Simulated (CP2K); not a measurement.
**CH4BrSi (SMILES C[SiH]Br): GFN1-xTB**

What is the energy difference between two shapes of CH4BrSi at GFN1-xTB? 

The calculation is run with CP2K 2026.2.

1 further run of the same task is left out (it didn't finish).

### Step 1. Starting point

CH4BrSi has 7 atoms, charge 0, and is taken as a doublet. SMILES: `C[SiH]Br`. Geometry: relaxed at GFN2-xTB.

Bond lengths: C1–Si2 1.894 Å, Si2–Br3 2.251 Å, C1–H4 1.086 Å, C1–H5 1.089 Å, C1–H6 1.087 Å, Si2–H7 1.459 Å. Angles: C1–Si2–Br3 108.3°, C1–Si2–H7 114.4°, Br3–Si2–H7 104.7°, Si2–C1–H4 111.0°, Si2–C1–H5 110.3°, Si2–C1–H6 111.6°, H4–C1–H5 108.0°, H4–C1–H6 108.1°, H5–C1–H6 107.7°.

### Step 2. Energy and forces at GFN1-xTB

Contents of qs.inp:

```
&global
  project_name qs
  run_type ENERGY_FORCE
  print_level MEDIUM
&end global

&force_eval
  method QUICKSTEP
  &dft
    charge 0
    multiplicity 2
    lsd T
    &qs
      method XTB
      eps_default 1.0E-10
      &xtb
        gfn_type TBLITE
        &tblite
          method GFN1
        &end tblite
        check_atomic_charges F
      &end xtb
    &end qs
    &poisson
      periodic NONE
      poisson_solver ANALYTIC
    &end poisson
    &scf
      scf_guess ATOMIC
      eps_scf 1.0E-07
      max_scf 150
      added_mos 8
      &diagonalization
        algorithm STANDARD
      &end diagonalization
      &mixing
        method DIRECT_P_MIXING
        alpha 0.4
      &end mixing
      &smear ON
        method FERMI_DIRAC
        electronic_temperature [K] 300
      &end smear
    &end scf
    &print
      &moments
        periodic F
        reference COM
        max_moment 1
      &end moments
      &mo ON
        energies T
        occupation_numbers T
        ndigits 6
        &each
          qs_scf 0
        &end each
        add_last NUMERIC
      &end mo
      &hirshfeld OFF
      &end hirshfeld
    &end print
  &end dft
  &subsys
    &cell
      abc [angstrom] 11.2 11.8 9.8
      periodic NONE
    &end cell
    &coord
      UNIT bohr
      C     -1.2603150     0.8612427    -0.6538074
      Si     1.9741591    -0.6073391    -0.2089848
      Br     1.4658983    -4.4748715     1.4883105
      H     -1.1090803     2.7523483    -1.4361352
      H     -2.2361696     0.9963203     1.1535077
      H     -2.4325311    -0.2582689    -1.9158232
      H      3.5980196     0.7305870     1.5729135
    &end coord
    &topology
      &center_coordinates
      &end center_coordinates
    &end topology
  &end subsys
  &print
    &forces ON
    &end forces
  &end print
&end force_eval
```

Run with:

```
$ OMP_NUM_THREADS=1 cp2k.psmp -i qs.inp -o qs.out
```

Standard output, cut to the lines that bear on the results:

```text
CP2K| version string:                                       CP2K version 2026.2
[...]
 GLOBAL| Method name                                                        CP2K
[...]
 GLOBAL| Run type                                                   ENERGY_FORCE
[...]
                             - Atoms:                                          7
[...]
                             - Spherical basis functions:                     30
[...]
 Number of electrons:                                                         10
[...]
  *** SCF run converged in    16 steps ***
[...]
  Fermi energy:                                                -0.31540720772392
[...]
 TB_DIPOLE| Moment [Debye]         -0.11365759       0.62905760      -0.61260684
 TB_DIPOLE| Derivative [a.u.]       0.00000000       0.00000000       0.00000000
[...]
 ENERGY| Total FORCE_EVAL ( QS ) energy [hartree]             -9.985675033466615
 FORCES| Atomic forces [hartree/bohr]
 FORCES|   Atom     x               y               z               |f|
 FORCES|      1  3.71576617E-03  2.10411930E-03  3.90829763E-03   5.78869818E-03
 FORCES|      2  1.02622546E-02 -1.10291230E-02 -5.22917688E-03   1.59467776E-02
 FORCES|      3  2.08877389E-04  3.49885201E-04  5.57499367E-04   6.90546857E-04
 FORCES|      4 -3.11591100E-03  4.62485414E-03 -1.92769627E-03   5.90035508E-03
 FORCES|      5 -4.77966659E-03  1.69290445E-03  2.69110689E-03   5.74048730E-03
 FORCES|      6 -3.12116989E-03 -9.76663549E-04 -2.32203268E-03   4.01091123E-03
 FORCES|      7 -3.17015067E-03  3.23402347E-03  2.32200195E-03   5.08924908E-03
 FORCES| Sum    -6.46184495E-17  1.86482774E-17 -8.37004077E-17
 FORCES| Total atomic force                                       1.07373463E-16
[...]
```

Run time: 0.44 s. Hardware: 1 thread of Arm Neoverse N1, shared host; peak memory 0.14 GiB.

### Step 3. The distorted shape

Contents of calc.inp:

```
&GLOBAL
  PROJECT_NAME calc
  RUN_TYPE ENERGY_FORCE
  PRINT_LEVEL MEDIUM
&END GLOBAL

&FORCE_EVAL
  METHOD QUICKSTEP
  &DFT
    CHARGE 0
    MULTIPLICITY 2
    LSD T
    &QS
      METHOD XTB
      EPS_DEFAULT 1.0E-10
      &XTB
        GFN_TYPE TBLITE
        &TBLITE
          METHOD GFN1
        &END TBLITE
        CHECK_ATOMIC_CHARGES F
      &END XTB
    &END QS
    &POISSON
      PERIODIC NONE
      POISSON_SOLVER ANALYTIC
    &END POISSON
    &SCF
      SCF_GUESS ATOMIC
      EPS_SCF 1.0E-07
      MAX_SCF 150
      ADDED_MOS 8
      &DIAGONALIZATION
        ALGORITHM STANDARD
      &END DIAGONALIZATION
      &MIXING
        METHOD DIRECT_P_MIXING
        ALPHA 0.4
      &END MIXING
      &SMEAR ON
        METHOD FERMI_DIRAC
        ELECTRONIC_TEMPERATURE [K] 300
      &END SMEAR
    &END SCF
    &PRINT
      &MOMENTS
        PERIODIC F
        REFERENCE COM
        MAX_MOMENT 1
      &END MOMENTS
      &MO ON
        ENERGIES T
        OCCUPATION_NUMBERS T
        NDIGITS 6
        &EACH
          QS_SCF 0
        &END EACH
        ADD_LAST NUMERIC
      &END MO
      &HIRSHFELD OFF
      &END HIRSHFELD
    &END PRINT
  &END DFT
  &SUBSYS
    &CELL
      ABC [angstrom] 11.1 11.8 9.9
      PERIODIC NONE
    &END CELL
    &COORD
      UNIT bohr
      C     -1.3088149     0.8227263    -0.6925941
      Si     1.9810717    -0.6591705    -0.2886935
      Br     1.4550929    -4.5185393     1.5185499
      H     -1.1178902     2.7485367    -1.5451705
      H     -2.1578953     0.9746924     1.1201559
      H     -2.4047351    -0.2477525    -1.9408054
      H      3.5282207     0.7783763     1.5798167
    &END COORD
    &TOPOLOGY
      &CENTER_COORDINATES
      &END CENTER_COORDINATES
    &END TOPOLOGY
  &END SUBSYS
  &PRINT
    &FORCES ON
    &END FORCES
  &END PRINT
&END FORCE_EVAL
```

Run with:

```
$ OMP_NUM_THREADS=1 cp2k.psmp -i calc.inp -o calc.out
```

Standard output, cut to the lines that bear on the results:

```text
CP2K| version string:                                       CP2K version 2026.2
[...]
 GLOBAL| Method name                                                        CP2K
[...]
 GLOBAL| Run type                                                   ENERGY_FORCE
[...]
                             - Atoms:                                          7
[...]
                             - Spherical basis functions:                     30
[...]
 Number of electrons:                                                         10
[...]
  *** SCF run converged in    15 steps ***
[...]
  Fermi energy:                                                -0.31983857672925
[...]
 TB_DIPOLE| Moment [Debye]         -0.05025095       0.60704499      -0.68607072
 TB_DIPOLE| Derivative [a.u.]       0.00000000       0.00000000       0.00000000
[...]
 ENERGY| Total FORCE_EVAL ( QS ) energy [hartree]             -9.983187110302589
 FORCES| Atomic forces [hartree/bohr]
 FORCES|   Atom     x               y               z               |f|
 FORCES|      1  3.92956537E-02  2.84621418E-02 -4.49060725E-03   4.87278921E-02
 FORCES|      2  7.52073763E-03 -8.04257085E-03  5.39060334E-03   1.22598142E-02
 FORCES|      3  1.33746215E-03  6.60226623E-03 -2.81063360E-03   7.29920445E-03
 FORCES|      4 -4.51435627E-03 -1.10272802E-02  7.83408402E-03   1.42601961E-02
 FORCES|      5 -1.47142711E-02  3.31763325E-03  1.56481064E-02   2.17342977E-02
 FORCES|      6 -2.22034327E-02 -1.70901348E-02 -1.71545855E-02   3.28533854E-02
 FORCES|      7 -6.72179346E-03 -2.22205551E-03 -4.41696733E-03   8.34443757E-03
 FORCES| Sum     7.37257477E-17 -2.42861287E-17  2.86229374E-17
 FORCES| Total atomic force                                       8.27319434E-17
[...]
```

Wall time 0.44 s (1 thread of Arm Neoverse N1, shared host); peak memory 0.14 GiB.

### Step 4. Outcome

Level: GFN1-xTB.

| quantity | value |
| --- | --- |
| first shape: total energy | -9.98568 Eh |
| first shape: dipole moment (from atomic charges alone) | 0.89 D |
| first shape: HOMO energy (highest over α and β) | -8.84 eV |
| first shape: LUMO energy (lowest over α and β) | -8.32 eV |
| first shape: largest force on an atom | 0.820 eV/Å |
| distorted shape: total energy | -9.98319 Eh |
| distorted shape: dipole moment (from atomic charges alone) | 0.92 D |
| distorted shape: HOMO energy (highest over α and β) | -8.96 eV |
| distorted shape: LUMO energy (lowest over α and β) | -8.45 eV |
| distorted shape: largest force on an atom | 2.506 eV/Å |
| energy change with the atoms displaced | 0.068 eV |

In words: With the atoms displaced the energy rises by 0.07 eV (1.6 kcal/mol). The first shape isn't relaxed at this level, so the change isn't measured from a minimum. The largest force (first shape) is 0.82 eV/Å: the shape isn't a stationary point for this species at this level. The dipole (first shape) comes from point charges on the atoms alone, without atomic dipoles, so it is partial. The dipole (distorted shape) comes from point charges on the atoms alone, without atomic dipoles, so it is partial.
